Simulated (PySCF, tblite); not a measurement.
# C₆H₄F₂: changes of charge, electronic excitations, EPR parameters

Wanted: changes of charge, electronic excitations, EPR parameters for C₆H₄F₂ (`Fc1cccc(F)c1`).

Programs: tblite 0.8.0 and PySCF 2.14.0, with routines of our own; each step states its level. All values are computed. Atoms count from 0.

## (1) The system as given

12 atoms, charge 0, multiplicity 1; geometry from: start built from the parent or by distance geometry.

## (2) Optimising the geometry with GFN2-xTB

What the job is given:

```
{"job": {"kind": "relax", "xc": "GFN2-xTB", "basis": "xTB"}, "charge": 0, "multiplicity": 1}
F     -1.973700    -1.880600     0.028300
C     -1.026300    -0.906900    -0.006400
C     -1.289900     0.427500     0.003600
C     -0.308600     1.399400    -0.037100
C      1.000700     0.942000    -0.005600
C      1.300000    -0.400900    -0.009700
F      2.635800    -0.746600    -0.013600
C      0.310000    -1.327100     0.020900
H     -2.353500     0.739600     0.000100
H     -0.556000     2.452700    -0.023900
H      1.772000     1.698300    -0.037100
H      0.491800    -2.398900     0.028500
```

The run is started by

```bash
$ OMP_NUM_THREADS=1 python redox_run.py task.json out
```

One launch serves the whole session: the jobs run in the order shown.

Standard output:

```text
step      E/eV     max force
  0    -662.07964    2.724
  1    -662.19552    1.026
  2    -662.23621    0.426
  3    -662.26209    0.302
  4    -662.26822    0.203
  5    -662.27024    0.184
  6    -662.27231    0.138
  7    -662.27475    0.146
  8    -662.27593    0.101
  9    -662.27634    0.048
 10    -662.27651    0.047
 11    -662.27663    0.038
 12    -662.27669    0.020
 13    -662.27672    0.012
 14    -662.27674    0.012
 15    -662.27674    0.009
```

Step by step:

| step | energy from step 0 (eV) | largest force (eV/Å) |
| --- | --- | --- |
| 0 | 0.0000 | 2.7242 |
| 1 | -0.1159 | 1.0259 |
| 2 | -0.1566 | 0.4263 |
| 3 | -0.1824 | 0.3018 |
| 4 | -0.1886 | 0.2030 |
| 5 | -0.1906 | 0.1844 |
| 6 | -0.1927 | 0.1379 |
| 7 | -0.1951 | 0.1460 |
| 8 | -0.1963 | 0.1011 |
| 9 | -0.1967 | 0.0481 |
| 10 | -0.1969 | 0.0473 |
| 11 | -0.1970 | 0.0383 |
| 12 | -0.1970 | 0.0201 |
| 13 | -0.1971 | 0.0124 |
| 14 | -0.1971 | 0.0124 |
| 15 | -0.1971 | 0.0087 |

Distances of close pairs at the start and the end, largest changes first:

| bond | before (Å) | after (Å) | change (Å) |
| --- | --- | --- | --- |
| C5–F6 | 1.380 | 1.345 | -0.034 |
| C2–H8 | 1.108 | 1.078 | -0.031 |
| C5–C7 | 1.356 | 1.383 | +0.027 |
| C1–C2 | 1.360 | 1.384 | +0.024 |
| C1–C7 | 1.401 | 1.383 | -0.018 |
| F0–C1 | 1.359 | 1.345 | -0.014 |
| C7–H11 | 1.087 | 1.077 | -0.010 |
| C4–C5 | 1.376 | 1.384 | +0.008 |

The final coordinates are the input of the step that follows.

## (3) Harmonic vibrations with GFN2-xTB

What the job is given:

```
{"job": {"kind": "ir", "xc": "GFN2-xTB", "basis": "xTB"}, "charge": 0, "multiplicity": 1}
F     -1.986115    -1.826629     0.025845
C     -1.002261    -0.909066     0.011157
C     -1.334378     0.434228    -0.003500
C     -0.316245     1.372248    -0.018890
C      1.009761     0.974774    -0.021395
C      1.299516    -0.378227    -0.006306
F      2.585790    -0.772656    -0.008736
C      0.310292    -1.344736     0.011120
H     -2.371666     0.727456    -0.002438
H     -0.558541     2.423259    -0.029095
H      1.813779     1.692539    -0.034422
H      0.552464    -2.394562     0.024605
```

Standard output:

```text
mode    cm-1     km/mol
  1     217.4      5.47
  2     227.4      0.00
  3     306.4      8.84
  4     419.8      0.17
  5     440.0      3.45
  6     476.7      3.97
  7     495.8      3.56
  8     563.1      0.00
  9     640.5      0.16
 10     725.3     12.79
 11     798.7     77.19
 12     869.7      5.42
 13     887.4      0.00
 14     923.7      0.04
 15     966.0    104.21
 16     994.3      4.69
 17    1103.5      1.29
 18    1112.6     91.21
 19    1170.3     10.91
 20    1238.2     13.95
 21    1270.7     80.34
 22    1326.0      0.16
 23    1441.8      9.17
 24    1465.7    111.08
 25    1597.0     61.31
 26    1597.4     86.86
 27    3102.4      7.64
 28    3118.2      9.25
 29    3121.5      5.87
 30    3128.0      0.72
ZPE 213.806  H(298)-E 232.565  G(298)-E 135.812 kJ/mol  S 324.51 J/(mol K)
```

Which atoms move in the most intense modes:

| cm⁻¹ | km/mol | atoms |
| --- | --- | --- |
| 799 | 77.2 | H10 24 %, H8 24 %, H9 18 % |
| 966 | 104.2 | C7 18 %, H11 12 %, F6 12 %, F0 12 % |
| 1113 | 91.2 | H11 55 % |
| 1238 | 13.9 | H9 37 %, H11 16 %, H8 10 %, H10 10 % |
| 1271 | 80.3 | C1 28 %, C5 28 %, C3 13 % |
| 1466 | 111.1 | C3 20 %, C1 15 %, C5 15 % |
| 1597 | 61.3 | C2 27 %, C5 27 %, C1 11 %, C7 11 % |
| 1597 | 86.9 | C1 22 %, C4 22 %, C7 21 %, C3 20 % |

## (4) Relaxing the molecule at PBE0-D3(BJ)/def2-SVP

The job, as its differences from that of step 3:

```diff
@@ -1,2 +1,2 @@
-{"job": {"kind": "ir", "xc": "GFN2-xTB", "basis": "xTB"}, "charge": 0, "multiplicity": 1}
+{"job": {"xc": "PBE0", "basis": "def2-SVP", "d3": "d3bj", "grid": 1, "kind": "geom"}, "charge": 0, "multiplicity": 1}
 F     -1.986115    -1.826629     0.025845
```

Standard output:

```text
step   0  E = -429.95221858  max force = 0.016155
step   1  E = -429.95337876  max force = 0.002514
step   2  E = -429.95339700  max force = 0.000299
step   3  E = -429.95339393  max force = 0.000411
step   4  E = -429.95339783  max force = 0.000092
optimisation converged
```

Run time: 30 s. Hardware: 1 thread of Arm Neoverse V2, shared host; peak memory 0.51 GiB.

Step by step:

| step | energy from step 0 (eV) | largest force component (eV/Å) |
| --- | --- | --- |
| 0 | 0.0000 | 0.8307 |
| 1 | -0.0316 | 0.1293 |
| 2 | -0.0321 | 0.0154 |
| 3 | -0.0320 | 0.0211 |
| 4 | -0.0321 | 0.0047 |

Close pairs (by a distance rule), those that changed most:

| bond | before (Å) | after (Å) | change (Å) |
| --- | --- | --- | --- |
| F0–C1 | 1.345 | 1.329 | -0.016 |
| C5–F6 | 1.345 | 1.329 | -0.016 |
| C3–H9 | 1.079 | 1.092 | +0.013 |
| C4–H10 | 1.078 | 1.091 | +0.013 |
| C2–H8 | 1.078 | 1.091 | +0.013 |
| C7–H11 | 1.077 | 1.090 | +0.013 |
| C3–C4 | 1.384 | 1.394 | +0.009 |
| C2–C3 | 1.384 | 1.394 | +0.009 |

The final coordinates are the input of the step that follows.

| at the end point | value |
| --- | --- |
| point group (found at 0.08 Å tolerance) | C2v |
| rotational constants (GHz, main isotopes) | 3.755, 1.765, 1.201 |
| dipole moment (D) | 1.34 |

## (5) Harmonic vibrations (C₆H₄F₂): PBE0-D3(BJ)/def2-SVP

What the job is given:

```
{"job": {"xc": "PBE0", "basis": "def2-SVP", "d3": "d3bj", "grid": 2, "kind": "hessian"}, "charge": 0, "multiplicity": 1}
F     -1.999460    -1.801801     0.004287
C     -1.020666    -0.902289     0.000641
C     -1.340333     0.450890    -0.010416
C     -0.300649     1.378866    -0.016251
C      1.030984     0.967626    -0.010586
C      1.303270    -0.395929     0.001845
F      2.567318    -0.807605     0.009289
C      0.294255    -1.351149     0.007393
H     -2.387795     0.754803    -0.014304
H     -0.533328     2.445867    -0.025588
H      1.856715     1.680166    -0.015720
H      0.526594    -2.416150     0.016701
```

Standard output:

```text
coarse grid: 11168 points
cycle   1  E = -429.8236749580  dE =  1.373e+00  |g| = 6.198e-01  |ddm| = 4.370e+00
cycle   2  E = -429.7767850634  dE =  4.689e-02  |g| = 8.128e-01  |ddm| = 1.335e+00
cycle   3  E = -429.8930066555  dE = -1.162e-01  |g| = 8.983e-02  |ddm| = 7.888e-01
cycle   4  E = -429.8947603918  dE = -1.754e-03  |g| = 3.632e-02  |ddm| = 1.334e-01
cycle   5  E = -429.8950938387  dE = -3.334e-04  |g| = 1.126e-02  |ddm| = 4.730e-02
cycle   6  E = -429.8951258775  dE = -3.204e-05  |g| = 2.762e-03  |ddm| = 1.623e-02
cycle   7  E = -429.8951276118  dE = -1.734e-06  |g| = 1.032e-03  |ddm| = 3.750e-03
final grid: 111944 points
cycle   8  E = -429.9533207550  dE = -2.119e-05  |g| = 7.512e-03  |ddm| = 2.875e-02
cycle   9  E = -429.9533093683  dE =  1.139e-05  |g| = 1.096e-02  |ddm| = 1.896e-02
cycle  10  E = -429.9533336127  dE = -2.424e-05  |g| = 8.547e-04  |ddm| = 1.153e-02
cycle  11  E = -429.9533337717  dE = -1.590e-07  |g| = 1.423e-04  |ddm| = 1.119e-03
cycle  12  E = -429.9533337746  dE = -2.915e-09  |g| = 9.204e-05  |ddm| = 2.794e-04
cycle  13  E = -429.9533337769  dE = -2.327e-09  |g| = 1.792e-05  |ddm| = 1.142e-04
cycle  14  E = -429.9533337770  dE = -8.299e-11  |g| = 2.548e-06  |ddm| = 2.269e-05
converged SCF energy = -429.9533337770

mode    cm-1
  1     233.9
  2     250.7
  3     338.3
  4     471.2
  5     488.7
  6     518.6
  7     530.8
  8     632.1
  9     688.3
 10     757.5
 11     789.2
 12     870.7
 13     900.9
 14     988.9
 15     995.4
 16    1022.9
 17    1087.7
 18    1140.8
 19    1186.4
 20    1285.2
 21    1355.4
 22    1408.5
 23    1518.1
 24    1549.3
 25    1696.2
 26    1705.7
 27    3223.1
 28    3244.4
 29    3248.3
 30    3255.1
ZPE 223.596  H(298)-E 241.453  G(298)-E 146.275 kJ/mol  S 319.23 J/(mol K)
```

It took 5.5 min on 1 thread of Arm Neoverse V2, shared host; peak memory 1.9 GiB.

Zero-point energy 223.60 kJ/mol (xTB gave 213.81).

## (6) Single point (C₆H₄F₂): wB97X-D3(BJ)/ma-def2-TZVP

Geometry: PBE0-D3(BJ)/def2-SVP.

The job, as its differences from that of step 5:

```diff
@@ -1,2 +1,2 @@
-{"job": {"xc": "PBE0", "basis": "def2-SVP", "d3": "d3bj", "grid": 2, "kind": "hessian"}, "charge": 0, "multiplicity": 1}
+{"job": {"kind": "sp", "xc": "wB97X", "basis": "ma-def2-TZVP", "d3": "d3bj", "grid": 2}, "charge": 0, "multiplicity": 1}
 F     -1.999460    -1.801801     0.004287
```

Standard output:

```text
coarse grid: 11168 points
cycle   1  E = -430.9365420700  dE =  1.828e+00  |g| = 6.853e-01  |ddm| = 3.229e+00
cycle   2  E = -430.9503562270  dE = -1.381e-02  |g| = 7.193e-01  |ddm| = 9.351e-01
cycle   3  E = -431.0244767990  dE = -7.412e-02  |g| = 6.807e-02  |ddm| = 3.886e-01
cycle   4  E = -431.0252741196  dE = -7.973e-04  |g| = 2.743e-02  |ddm| = 1.098e-01
cycle   5  E = -431.0254388637  dE = -1.647e-04  |g| = 7.729e-03  |ddm| = 4.010e-02
cycle   6  E = -431.0254517947  dE = -1.293e-05  |g| = 1.329e-03  |ddm| = 9.382e-03
cycle   7  E = -431.0254525497  dE = -7.550e-07  |g| = 8.588e-04  |ddm| = 3.443e-03
final grid: 111944 points
cycle   8  E = -431.0126483941  dE = -6.877e-05  |g| = 6.325e-03  |ddm| = 9.973e-02
cycle   9  E = -431.0126488255  dE = -4.314e-07  |g| = 6.105e-03  |ddm| = 8.754e-03
cycle  10  E = -431.0126534407  dE = -4.615e-06  |g| = 5.849e-04  |ddm| = 2.865e-03
cycle  11  E = -431.0126534975  dE = -5.689e-08  |g| = 1.884e-04  |ddm| = 7.325e-04
cycle  12  E = -431.0126535069  dE = -9.312e-09  |g| = 2.875e-05  |ddm| = 2.382e-04
converged SCF energy = -431.0126535069
```

It took 25 s on 1 thread of Arm Neoverse V2, shared host; peak memory 1.2 GiB.

## (7) Single point (C₆H₄F₂+ (doublet)): wB97X-D3(BJ)/ma-def2-TZVP

Geometry: PBE0-D3(BJ)/def2-SVP, that of another charge or spin state.

The job, as its differences from that of step 6:

```diff
@@ -1,2 +1,2 @@
-{"job": {"kind": "sp", "xc": "wB97X", "basis": "ma-def2-TZVP", "d3": "d3bj", "grid": 2}, "charge": 0, "multiplicity": 1}
+{"job": {"kind": "sp", "xc": "wB97X", "basis": "ma-def2-TZVP", "d3": "d3bj", "grid": 2}, "charge": 1, "multiplicity": 2}
 F     -1.999460    -1.801801     0.004287
```

Standard output:

```text
final grid: 111944 points
cycle   1  E = -430.6669676502  dE = -7.981e-11  |g| = 1.054e-05  |ddm| = 1.855e-05
converged SCF energy = -430.6669676502
```

Run time: 1.9 min. Hardware: 1 thread of Arm Neoverse V2, shared host; peak memory 1.7 GiB.

## (8) Geometry optimisation with GFN2-xTB

This step treats C6H4F2+ (doublet), labelled `F[C]1C=C(F)C=C[CH+]1` (the label fixes atoms and charge, not where charge and spin sit).

What the job is given:

```
{"job": {"kind": "relax", "xc": "GFN2-xTB", "basis": "xTB"}, "charge": 1, "multiplicity": 2}
F     -1.983200    -1.807900    -0.001000
C     -1.031400    -0.893600    -0.022400
C     -1.322900     0.443300    -0.007200
C     -0.303100     1.393500    -0.036900
C      1.027800     0.963800     0.000800
C      1.292300    -0.397700    -0.006900
F      2.567700    -0.801800    -0.001700
C      0.305700    -1.342100     0.012400
H     -2.378800     0.748000    -0.015500
H     -0.542700     2.443200    -0.020300
H      1.849800     1.676200    -0.022600
H      0.518100    -2.422900     0.016600
```

Standard output:

```text
step      E/eV     max force
  0    -647.48932    2.488
  1    -647.62816    0.757
  2    -647.64442    0.286
  3    -647.64961    0.225
  4    -647.65337    0.173
  5    -647.65518    0.112
  6    -647.65630    0.091
  7    -647.65702    0.077
  8    -647.65740    0.050
  9    -647.65752    0.025
 10    -647.65756    0.016
 11    -647.65759    0.014
 12    -647.65762    0.016
 13    -647.65764    0.012
 14    -647.65764    0.007
```

Along the way:

| step | energy from step 0 (eV) | largest force (eV/Å) |
| --- | --- | --- |
| 0 | 0.0000 | 2.4875 |
| 1 | -0.1388 | 0.7569 |
| 2 | -0.1551 | 0.2862 |
| 3 | -0.1603 | 0.2253 |
| 4 | -0.1640 | 0.1728 |
| 5 | -0.1659 | 0.1117 |
| 6 | -0.1670 | 0.0910 |
| 7 | -0.1677 | 0.0768 |
| 8 | -0.1681 | 0.0496 |
| 9 | -0.1682 | 0.0248 |
| 10 | -0.1682 | 0.0163 |
| 11 | -0.1683 | 0.0144 |
| 12 | -0.1683 | 0.0155 |
| 13 | -0.1683 | 0.0115 |
| 14 | -0.1683 | 0.0066 |

Distances of close pairs at the start and the end, largest changes first:

| bond | before (Å) | after (Å) | change (Å) |
| --- | --- | --- | --- |
| C1–C2 | 1.368 | 1.433 | +0.065 |
| C4–C5 | 1.387 | 1.433 | +0.046 |
| C5–F6 | 1.338 | 1.305 | -0.033 |
| C1–C7 | 1.411 | 1.386 | -0.025 |
| C5–C7 | 1.366 | 1.386 | +0.020 |
| C7–H11 | 1.101 | 1.082 | -0.020 |
| C2–H8 | 1.099 | 1.083 | -0.016 |
| F0–C1 | 1.320 | 1.305 | -0.015 |

The end geometry stands in the next job.

## (9) Infrared spectrum with GFN2-xTB

What the job is given:

```
{"job": {"kind": "ir", "xc": "GFN2-xTB", "basis": "xTB"}, "charge": 1, "multiplicity": 2}
F     -1.994506    -1.781717    -0.004230
C     -1.006392    -0.929697    -0.004796
C     -1.329012     0.466667    -0.014788
C     -0.307365     1.401906    -0.019609
C      1.011816     0.979747    -0.014939
C      1.303052    -0.423457    -0.002839
F      2.557036    -0.783780     0.000964
C      0.303326    -1.383741     0.003316
H     -2.371878     0.758130    -0.017116
H     -0.538571     2.457465    -0.026404
H      1.837216     1.680634    -0.018671
H      0.534580    -2.440233     0.014350
```

Standard output:

```text
mode    cm-1     km/mol
  1     176.3      5.30
  2     178.6      0.00
  3     317.8     14.53
  4     333.7      4.84
  5     437.1     20.22
  6     449.8      0.01
  7     457.0      0.30
  8     488.4      1.02
  9     520.2     11.66
 10     721.3      7.54
 11     769.4     51.44
 12     841.3      0.03
 13     873.6     47.99
 14     922.4      3.11
 15     936.0      0.02
 16     968.3      2.63
 17    1083.1      6.74
 18    1107.5     69.21
 19    1161.5     22.40
 20    1208.7     18.44
 21    1287.9     24.27
 22    1316.3     54.05
 23    1391.4     15.86
 24    1450.6     22.24
 25    1455.7    474.29
 26    1460.9     10.12
 27    3070.2     20.08
 28    3070.4     51.98
 29    3088.5     53.17
 30    3095.9     30.50
ZPE 207.193  H(298)-E 227.092  G(298)-E 126.372 kJ/mol  S 337.82 J/(mol K)
```

The strongest bands and the atoms that carry them (share of the mass-weighted mode):

| cm⁻¹ | km/mol | atoms |
| --- | --- | --- |
| 769 | 51.4 | C2 15 %, C4 15 %, H9 14 %, H8 14 % |
| 874 | 48.0 | H11 75 %, C7 20 % |
| 1108 | 69.2 | H9 22 %, H11 19 %, H10 19 %, H8 18 % |
| 1316 | 54.0 | C5 21 %, C1 21 %, C4 17 %, C2 17 % |
| 1456 | 474.3 | C7 44 %, C1 22 %, C5 21 % |
| 3070 | 52.0 | H8 79 %, H10 12 % |
| 3088 | 53.2 | H11 91 % |
| 3096 | 30.5 | H9 83 % |

## (10) Relaxing the molecule at PBE0-D3(BJ)/def2-SVP

This step treats C6H4F2+ (doublet), labelled `F[C]1C=C(F)C=C[CH+]1` (the label fixes atoms and charge, not where charge and spin sit).

The job, as its differences from that of step 9:

```diff
@@ -1,2 +1,2 @@
-{"job": {"kind": "ir", "xc": "GFN2-xTB", "basis": "xTB"}, "charge": 1, "multiplicity": 2}
+{"job": {"xc": "PBE0", "basis": "def2-SVP", "d3": "d3bj", "grid": 1, "kind": "geom"}, "charge": 1, "multiplicity": 2}
 F     -1.994506    -1.781717    -0.004230
```

Standard output:

```text
step   0  E = -429.61725478  max force = 0.016333
step   1  E = -429.61651760  max force = 0.005081
step   2  E = -429.61815092  max force = 0.001669
step   3  E = -429.61849052  max force = 0.003044
step   4  E = -429.61833055  max force = 0.003319
step   5  E = -429.61853750  max force = 0.002034
step   6  E = -429.61855338  max force = 0.001972
step   7  E = -429.61858478  max force = 0.000574
step   8  E = -429.61858933  max force = 0.000205
optimisation converged
```

Wall time 1.8 min (1 thread of Arm Neoverse V2, shared host); peak memory 0.67 GiB.

Relaxation path: (the energy doesn't fall at every step)

| step | energy from step 0 (eV) | largest force component (eV/Å) |
| --- | --- | --- |
| 0 | 0.0000 | 0.8399 |
| 1 | 0.0201 | 0.2613 |
| 2 | -0.0244 | 0.0858 |
| 3 | -0.0336 | 0.1565 |
| 4 | -0.0293 | 0.1707 |
| 5 | -0.0349 | 0.1046 |
| 6 | -0.0353 | 0.1014 |
| 7 | -0.0362 | 0.0295 |
| 8 | -0.0363 | 0.0105 |

Distances of close pairs at the start and the end, largest changes first:

| bond | before (Å) | after (Å) | change (Å) |
| --- | --- | --- | --- |
| F0–C1 | 1.305 | 1.288 | -0.017 |
| C5–F6 | 1.305 | 1.288 | -0.017 |
| C4–C5 | 1.433 | 1.446 | +0.012 |
| C1–C2 | 1.433 | 1.445 | +0.012 |
| C3–H9 | 1.081 | 1.092 | +0.011 |
| C2–H8 | 1.083 | 1.094 | +0.011 |
| C4–H10 | 1.083 | 1.094 | +0.011 |
| C7–H11 | 1.082 | 1.092 | +0.010 |

The end geometry stands in the next job.

| at the end point | value |
| --- | --- |
| point group (found at 0.08 Å tolerance) | C2v |
| rotational constants (GHz, main isotopes) | 3.684, 1.805, 1.211 |
| ⟨S²⟩ | 0.772 |

## (11) Harmonic vibrations (C6H4F2+ (doublet), F[C]1C=C(F)C=C[CH+]1): PBE0-D3(BJ)/def2-SVP

What the job is given:

```
{"job": {"xc": "PBE0", "basis": "def2-SVP", "d3": "d3bj", "grid": 2, "kind": "hessian"}, "charge": 1, "multiplicity": 2}
F     -1.790367    -1.777641     0.810404
C     -0.898938    -0.940741     0.406699
C     -1.268555     0.456630     0.404392
C     -0.349372     1.407201    -0.020495
C      0.909559     0.990273    -0.433851
C      1.236801    -0.417640    -0.413246
F      2.417661    -0.748808    -0.806209
C      0.345730    -1.393208     0.001944
H     -2.274413     0.721187     0.742957
H     -0.612624     2.466708    -0.028856
H      1.675756     1.690298    -0.779084
H      0.608574    -2.452826     0.010141
```

Standard output:

```text
coarse grid: 11168 points
cycle   1  E = -429.4695348242  dE =  1.743e+00  |g| = 4.708e-01  |ddm| = 3.013e+00
cycle   2  E = -429.3571375887  dE =  1.124e-01  |g| = 7.487e-01  |ddm| = 1.017e+00
cycle   3  E = -429.5577839820  dE = -2.006e-01  |g| = 7.338e-02  |ddm| = 6.693e-01
cycle   4  E = -429.5594805374  dE = -1.697e-03  |g| = 3.232e-02  |ddm| = 9.021e-02
cycle   5  E = -429.5600191515  dE = -5.386e-04  |g| = 7.158e-03  |ddm| = 3.870e-02
cycle   6  E = -429.5600761403  dE = -5.699e-05  |g| = 3.396e-03  |ddm| = 1.370e-02
cycle   7  E = -429.5600915204  dE = -1.538e-05  |g| = 2.084e-03  |ddm| = 7.910e-03
cycle   8  E = -429.5600966351  dE = -5.115e-06  |g| = 6.210e-04  |ddm| = 5.090e-03
final grid: 111944 points
cycle   9  E = -429.6185136384  dE = -2.231e-05  |g| = 4.015e-03  |ddm| = 1.686e-02
cycle  10  E = -429.6185068176  dE =  6.821e-06  |g| = 6.008e-03  |ddm| = 9.402e-03
cycle  11  E = -429.6185213075  dE = -1.449e-05  |g| = 7.226e-04  |ddm| = 5.901e-03
cycle  12  E = -429.6185215252  dE = -2.177e-07  |g| = 1.557e-04  |ddm| = 7.863e-04
cycle  13  E = -429.6185215415  dE = -1.639e-08  |g| = 1.263e-04  |ddm| = 3.092e-04
cycle  14  E = -429.6185215563  dE = -1.477e-08  |g| = 4.654e-05  |ddm| = 2.053e-04
cycle  15  E = -429.6185215622  dE = -5.909e-09  |g| = 2.715e-05  |ddm| = 1.836e-04
cycle  16  E = -429.6185215636  dE = -1.336e-09  |g| = 1.263e-05  |ddm| = 8.614e-05
cycle  17  E = -429.6185215638  dE = -2.840e-10  |g| = 4.523e-06  |ddm| = 4.463e-05
cycle  18  E = -429.6185215639  dE = -3.331e-11  |g| = 2.636e-06  |ddm| = 1.136e-05
converged SCF energy = -429.6185215639

mode    cm-1
  1     188.2
  2     204.4
  3     353.1
  4     399.4
  5     424.8
  6     498.5
  7     516.7
  8     590.4
  9     626.6
 10     747.7
 11     786.4
 12     877.7
 13     921.1
 14     942.5
 15     995.6
 16    1005.9
 17    1106.3
 18    1110.6
 19    1231.9
 20    1288.5
 21    1410.5
 22    1423.3
 23    1462.5
 24    1585.0
 25    1586.5
 26    1613.9
 27    3233.9
 28    3236.5
 29    3251.5
 30    3252.7
ZPE 220.547  H(298)-E 239.246  G(298)-E 140.664 kJ/mol  S 330.64 J/(mol K)
```

It took 11 min on 1 thread of Arm Neoverse V2, shared host; peak memory 2.1 GiB.

Zero-point energy 220.55 kJ/mol (xTB gave 207.19).

## (12) Single point (C₆H₄F₂): wB97X-D3(BJ)/ma-def2-TZVP

Geometry: PBE0-D3(BJ)/def2-SVP, that of another charge or spin state.

The job, as its differences from that of step 11:

```diff
@@ -1,2 +1,2 @@
-{"job": {"xc": "PBE0", "basis": "def2-SVP", "d3": "d3bj", "grid": 2, "kind": "hessian"}, "charge": 1, "multiplicity": 2}
+{"job": {"kind": "sp", "xc": "wB97X", "basis": "ma-def2-TZVP", "d3": "d3bj", "grid": 2}, "charge": 0, "multiplicity": 1}
 F     -1.790367    -1.777641     0.810404
```

Standard output:

```text
coarse grid: 11168 points
cycle   1  E = -430.9275762596  dE =  1.846e+00  |g| = 6.786e-01  |ddm| = 3.235e+00
cycle   2  E = -430.9449688745  dE = -1.739e-02  |g| = 6.860e-01  |ddm| = 8.653e-01
cycle   3  E = -431.0139326847  dE = -6.896e-02  |g| = 6.528e-02  |ddm| = 3.611e-01
cycle   4  E = -431.0146860563  dE = -7.534e-04  |g| = 2.660e-02  |ddm| = 1.047e-01
cycle   5  E = -431.0148373641  dE = -1.513e-04  |g| = 7.743e-03  |ddm| = 3.742e-02
cycle   6  E = -431.0148499971  dE = -1.263e-05  |g| = 1.279e-03  |ddm| = 8.710e-03
cycle   7  E = -431.0148507214  dE = -7.243e-07  |g| = 8.910e-04  |ddm| = 3.169e-03
final grid: 111944 points
cycle   8  E = -431.0013331480  dE = -6.256e-05  |g| = 7.467e-03  |ddm| = 8.864e-02
cycle   9  E = -431.0013332556  dE = -1.076e-07  |g| = 7.452e-03  |ddm| = 9.371e-03
cycle  10  E = -431.0013400941  dE = -6.839e-06  |g| = 5.407e-04  |ddm| = 3.261e-03
cycle  11  E = -431.0013401494  dE = -5.528e-08  |g| = 1.788e-04  |ddm| = 7.798e-04
cycle  12  E = -431.0013401580  dE = -8.621e-09  |g| = 2.477e-05  |ddm| = 2.682e-04
converged SCF energy = -431.0013401580
```

It took 22 s on 1 thread of Arm Neoverse V2, shared host; peak memory 1.4 GiB.

(Continued in part 2 of 2.)
